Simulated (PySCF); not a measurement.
**GaF (SMILES [F][Ga]) at 6 levels**

We compute a comparison of 6 runs (HF/3-21G, B3LYP/def2-TZVPPD, BLYP/def2-TZVPPD, SVWN5/def2-TZVPPD, SCS-MP2/def2-TZVPPD, CCSD(T)/def2-TZVPPD) of GaF. 

The calculation is run with PySCF 2.14.0.

5 further runs of the same task are left out: 5 set aside as unsound or not needed.

### Step 1. The system as given

GaF has 2 atoms, charge 0, and is taken as a singlet. SMILES: `[F][Ga]`. The F1–Ga2 distance was set to 3.930 Å, away from the relaxed value.

### Step 2. The energy at HF/3-21G (run 1)

Contents of calc.py:

```python
from pyscf import gto, scf

mol = gto.M(
    atom='''
F        0.000000       0.000000      -2.137550
Ga       0.000000       0.000000       1.792850
''',
    spin=0,
    charge=0,
    basis='3-21g',
    verbose=4,
    max_memory=1860,
)

mf = scf.RHF(mol)
mf.conv_tol = 1e-10
mf.kernel()
if not mf.converged:
    mf = mf.newton().run(mf.mo_coeff, mf.mo_occ)

e_tot = mf.e_tot
print('E = %.10f Eh' % e_tot)
```

Command:

```console
$ OMP_NUM_THREADS=1 python calc.py
```

Log:

```text
PySCF version 2.14.0

[INPUT] num. atoms = 2
[INPUT] num. electrons = 40
[INPUT] charge = 0
[INPUT] spin (= nelec alpha-beta = 2S) = 0
[INPUT] symmetry False subgroup None
[INPUT] Mole.unit = angstrom
[INPUT] Symbol           X                Y                Z      unit          X                Y                Z       unit  Magmom
[INPUT]  1 F      0.000000000000   0.000000000000  -2.137550000000 AA    0.000000000000   0.000000000000  -4.039384077564 Bohr   0.0
[INPUT]  2 Ga     0.000000000000   0.000000000000   1.792850000000 AA    0.000000000000   0.000000000000   3.387995482426 Bohr   0.0

nuclear repulsion = 37.5637191753206
number of shells = 15
number of NR pGTOs = 69
number of NR cGTOs = 31
basis = 3-21g
ecp = {}

[... 43 lines left out ...]
converged SCF energy = -2012.54586345733
E = -2012.5458634573 Eh
```

It took 0.64 s on 1 thread of Arm Neoverse V1, shared host; peak memory 0.1 GiB.

### Step 3. A single-point energy at B3LYP/def2-TZVPPD (run 2)

Contents of calc.py:

```python
from pyscf import gto, dft

mol = gto.M(
    atom=[
    ('F', (0.000000, -0.000000, -2.137550)),
    ('Ga', (-0.000000, 0.000000, 1.792850)),
],
    max_memory=1860,
    basis='def2-tzvppd',
    verbose=3,
)

calc0 = dft.RKS(mol, xc='b3lyp')
calc0.conv_tol = 1e-10
calc0.grids.level = 5
calc0.kernel()
if not calc0.converged:
    calc0 = calc0.newton().run(calc0.mo_coeff, calc0.mo_occ)

etot = calc0.e_tot
print('E = %.10f Eh' % etot)
```

Command:

```console
$ OMP_NUM_THREADS=1 python calc.py
```

Log:

```text
converged SCF energy = -2024.69758830029
E = -2024.6975883003 Eh
```

Run time: 17 s. Hardware: 1 thread of Arm Neoverse V1, shared host; peak memory 0.44 GiB.

### Step 4. The energy at BLYP/def2-TZVPPD (run 3)

Contents of start.xyz:

```xyz
2
FGa
F      0.000000     0.000000    -2.137550
Ga     0.000000     0.000000     1.792850
```

Contents of run.py:

```python
from pyscf import gto, dft

mol = gto.M(
    atom='start.xyz',
    verbose=3,
    basis='def2-tzvppd',
    max_memory=1860,
)

myscf = dft.RKS(mol)
myscf.xc = 'blyp'
myscf.grids.level = 5
myscf.conv_tol = 1e-10
myscf.kernel()
if not myscf.converged:
    myscf = myscf.newton().run(myscf.mo_coeff, myscf.mo_occ)

e_final = myscf.e_tot
print('E(%s) = %.9f' % ('BLYP', e_final))
```

Command:

```console
$ OMP_NUM_THREADS=1 python run.py
```

Log:

```text
SCF not converged.
SCF energy = -2024.57773248648
converged SCF energy = -2024.73761010511
E(BLYP) = -2024.737610105
```

Run time: 62 s. Hardware: 1 thread of Arm Neoverse V1, shared host; peak memory 0.48 GiB.

Runs 4 to 5 aren't shown in full; the table further down has their settings and results.

### Step 5. The energy at CCSD(T)/def2-TZVPPD (run 6)

Contents of input.xyz:

```xyz
2
FGa
F      0.000000     0.000000    -2.137550
Ga     0.000000     0.000000     1.792850
```

Contents of input.py:

```python
from pyscf import gto, cc

mol = gto.M(
    atom='input.xyz',
    verbose=3,
    basis='def2-tzvppd',
    max_memory=1860,
    charge=0,
)

mf = mol.RHF()
mf.conv_tol = 1e-10
mf.kernel()
if not mf.converged:
    mf = mf.newton().run(mf.mo_coeff, mf.mo_occ)

mycc = cc.CCSD(mf, frozen=10)
mycc.kernel()
e_t = mycc.ccsd_t()
energy = mycc.e_tot + e_t
print('Final energy', energy)
```

Command:

```console
$ OMP_NUM_THREADS=1 python input.py
```

Log:

```text
converged SCF energy = -2022.6167899209
E(CCSD) = -2023.070678514137  E_corr = -0.4538885932408313
CCSD(T) correction = -0.0181371930349061
Final energy -2023.0888157071718
```

Run time: 44 s. Hardware: 1 thread of Arm Neoverse V1, shared host; peak memory 0.49 GiB.

### Step 6. All runs side by side

| run | level | integration grid | frozen core orbitals | energy (Eh) | dipole moment (D) of the reference | HOMO energy (eV) | LUMO energy (eV) | wall time |
| --- | --- | --- | --- | --- | --- | --- | --- | --- |
| 1 | HF/3-21G | – | – | -2012.545863 | 12.56 | -6.26 | -0.99 | 0.64 s |
| 2 | B3LYP/def2-TZVPPD | 5 | – | -2024.697588 | 13.40 | -5.54 | -4.20 | 17 s |
| 3 | BLYP/def2-TZVPPD | 5 | – | -2024.737610 | 11.68 | -4.67 | -4.38 | 62 s |
| 4 | SVWN5/def2-TZVPPD | 5 | – | -2020.989874 | 11.67 | -4.89 | -4.60 | 2.5 min |
| 5 | SCS-MP2/def2-TZVPPD | – | 10 | -2023.054384 | 17.08 | -8.87 | -1.74 | 2.5 s |
| 6 | CCSD(T)/def2-TZVPPD | – | 10 | -2023.088816 | 17.08 | -8.87 | -1.74 | 44 s |

### Step 7. Summary of results

| quantity | value |
| --- | --- |
| run 6: total energy | -2023.08882 Eh |
| run 6: dipole moment (Hartree–Fock density) | 17.08 D |
| run 6: HOMO energy (Hartree–Fock orbitals) | -8.87 eV |
| run 6: LUMO energy (Hartree–Fock orbitals) | -1.74 eV |
| run 6: HOMO–LUMO gap (Hartree–Fock orbitals) | 7.13 eV |
| run 6: correlation energy (10 core orbitals frozen) | -472.0 mEh |
| run 6: (T) correction | -18.14 mEh |
| run 6: T1 diagnostic | 0.033 |

**Reading.** Over runs 1, 2, 3, 4 the dipole moment (its size) runs from 11.67 D (SVWN5/def2-TZVPPD) to 13.40 D (B3LYP/def2-TZVPPD). Over runs 1, 2, 3, 4 the HOMO–LUMO gap runs from 0.29 eV (BLYP/def2-TZVPPD) to 5.27 eV (HF/3-21G). The two ends differ in method and basis. Totals of different functionals can't be ranked against each other. In run 6 the T1 diagnostic is large, so a single reference may not serve. All runs together took 4.6 min, the longest 2.5 min.
